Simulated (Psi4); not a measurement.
**NBrO (nitrosyl bromide): PBE/6-31G(d) (Cholesky decomposition, spherical functions, cholesky tolerance 0.001, sweep point 6)**

Aim: the vertical singlet–triplet gap of NBrO (nitrosyl bromide) at PBE/6-31G* (Cholesky decomposition, spherical functions, cholesky tolerance 0.001, sweep point 6), from 2 runs. 

The calculation is run with Psi4 1.11.

2 further runs of the same task are left out: 2 for a known fault of the program.

## (1) The structure to begin with

NBrO: 3 atoms, total charge 0, spin state singlet. As SMILES, `O=NBr`. Geometry: relaxed at GFN2-xTB.

Bond lengths: O1–N2 1.157 Å, N2–Br3 1.983 Å. Angles: O1–N2–Br3 116.9°.

## (2) A single-point energy at PBE/6-31G(d) (Cholesky decomposition, spherical functions, cholesky tolerance 0.001, sweep point 6)

File calc.in:

```
memory 1600 mb

molecule geom {
  0 1
  O      1.77770316    -1.20664682     0.84816578
  N     -0.14127593    -1.09995289    -0.19558665
  Br    -1.63642723     2.30659971    -0.65257912
  units au
  symmetry c1
}

set puream true
set scf_type cd
set dft_radial_points 99
set dft_spherical_points 590
set cholesky_tolerance 0.001

E, wfn = energy("pbe/6-31G*", return_wfn=True)
```

On the command line:

```sh
psi4 -n 1 calc.in calc.out
```

calc.out:

```text
[...]
  Running in c1 symmetry.
[...]
  Nuclear repulsion =  145.618835837155189
[...]
  Multiplicity = 1
[...]
  Nalpha       = 25
  Nbeta        = 25
[...]
    Number of basis functions: 60
[...]
   @RKS iter   1: -2702.87953135235603   -1.27071e+00   2.62289e-02 DIIS/ADIIS
[...]
   @RKS iter  11: -2703.24822163598765   -3.90492e-08   3.27648e-07 DIIS
[...]
    Orbital Energies [Eh]
    ---------------------
    Doubly Occupied:
       1A   -480.963005     2A    -61.817731     3A    -55.736165
       4A    -55.733736     5A    -55.732471     6A    -18.912840
       7A    -14.192915     8A     -8.429182     9A     -6.303641
      10A     -6.296617    11A     -6.291022    12A     -2.484113
      13A     -2.482869    14A     -2.479449    15A     -2.473527
      16A     -2.472879    17A     -1.175252    18A     -0.745766
      19A     -0.615696    20A     -0.490721    21A     -0.488571
      22A     -0.459249    23A     -0.278103    24A     -0.264596
      25A     -0.244812
[...]
  @RKS Final Energy: -2703.24822163598765
   => Energetics <=
    Nuclear Repulsion Energy =            145.6188358371551885
    One-Electron Energy =               -4048.2578006059102336
    Two-Electron Energy =                1305.5395860796386387
    DFT Exchange-Correlation Energy =    -106.1488429468709853
    Empirical Dispersion Energy =           0.0000000000000000
    VV10 Nonlocal Energy =                  0.0000000000000000
    Total Energy =                      -2703.2482216359876475
[...]
 Multipole Moments:
 ------------------------------------------------------------------------------------
     Multipole            Electronic (a.u.)      Nuclear  (a.u.)        Total (a.u.)
 ------------------------------------------------------------------------------------
 L = 1.  Multiply by 2.5417464519 to convert [e a0] to [Debye]
 Dipole X            :         -3.0808305            3.3163289            0.2354984
 Dipole Y            :          4.0040379           -4.2751140           -0.2710761
 Dipole Z            :         -0.0000000           -0.0000000           -0.0000000
 Magnitude           :                                                    0.3590846
[...]
```

It took 3.6 s on 1 thread of AMD EPYC 9R45 (Zen 5), shared host; peak memory 0.45 GiB.

## (3) The triplet, same level

File job.inp:

```
memory 1.6 GB

molecule {
  0 3
  O      1.77770316    -1.20664682     0.84816578
  N     -0.14127593    -1.09995289    -0.19558665
  Br    -1.63642723     2.30659971    -0.65257912
  units au
  symmetry c1
}

set {
  basis 6-31G*
  reference uks
  puream true
  scf_type cd
  dft_radial_points 99
  dft_spherical_points 590
  cholesky_tolerance 0.001
  maxiter 150
}

E, wfn = energy("pbe", return_wfn=True)
```

On the command line:

```sh
psi4 -i job.inp -o job.out -n 1
```

job.out:

```text
[...]
  Running in c1 symmetry.
[...]
  Nuclear repulsion =  145.618835837155189
[...]
  Multiplicity = 3
[...]
  Nalpha       = 26
  Nbeta        = 24
[...]
    Number of basis functions: 60
[...]
   @UKS iter   1: -2702.86307935710374   -1.25426e+00   2.54311e-02 ADIIS/DIIS
[...]
   @UKS iter  10: -2703.17777041929685   -4.73528e-09   3.83153e-07 DIIS
[...]
   @S^2 Observed:                2.003340301E+00
[...]
    Orbital Energies [Eh]
    ---------------------
    Alpha Occupied:
       1A   -480.996034     2A    -61.849245     3A    -55.770529
       4A    -55.763829     5A    -55.763728     6A    -18.890121
       7A    -14.142349     8A     -8.460493     9A     -6.341730
      10A     -6.322681    11A     -6.320893    12A     -2.520439
      13A     -2.515459    14A     -2.514465    15A     -2.499930
      16A     -2.499770    17A     -1.153902    18A     -0.767287
      19A     -0.618138    20A     -0.495144    21A     -0.471171
      22A     -0.459268    23A     -0.291942    24A     -0.285369
      25A     -0.274324    26A     -0.161568
    Alpha Virtual:
[...]
  @UKS Final Energy: -2703.17777041929685
   => Energetics <=
    Nuclear Repulsion Energy =            145.6188358371551885
    One-Electron Energy =               -4047.6517010778388794
    Two-Electron Energy =                1305.0432880138835117
    DFT Exchange-Correlation Energy =    -106.1881931924966267
    Empirical Dispersion Energy =           0.0000000000000000
    VV10 Nonlocal Energy =                  0.0000000000000000
    Total Energy =                      -2703.1777704192968486
[...]
 Multipole Moments:
 ------------------------------------------------------------------------------------
     Multipole            Electronic (a.u.)      Nuclear  (a.u.)        Total (a.u.)
 ------------------------------------------------------------------------------------
 L = 1.  Multiply by 2.5417464519 to convert [e a0] to [Debye]
 Dipole X            :         -3.3820971            3.3163289           -0.0657682
 Dipole Y            :          4.3948888           -4.2751140            0.1197748
 Dipole Z            :          0.0000000           -0.0000000            0.0000000
 Magnitude           :                                                    0.1366436
[...]
```

It took 4.5 s on 1 thread of AMD EPYC 9R45 (Zen 5), shared host; peak memory 0.45 GiB.

## (4) What came out

At PBE/6-31G* (Cholesky decomposition, spherical functions, cholesky tolerance 0.001, sweep point 6):

```
                                        quantity           value
                           singlet: total energy  -2703.24822 Eh
                          singlet: dipole moment          0.91 D
                            singlet: HOMO energy        -6.66 eV
                            singlet: LUMO energy        -4.50 eV
                          singlet: HOMO–LUMO gap         2.16 eV
                           triplet: total energy  -2703.17777 Eh
                          triplet: dipole moment          0.35 D
     triplet: HOMO energy (highest over α and β)        -4.40 eV
                                   triplet: ⟨S²⟩           2.003
vertical energy of the triplet above the singlet        1.917 eV
```

What this shows: At this shape the triplet lies 1.92 eV (44 kcal/mol) above the singlet.
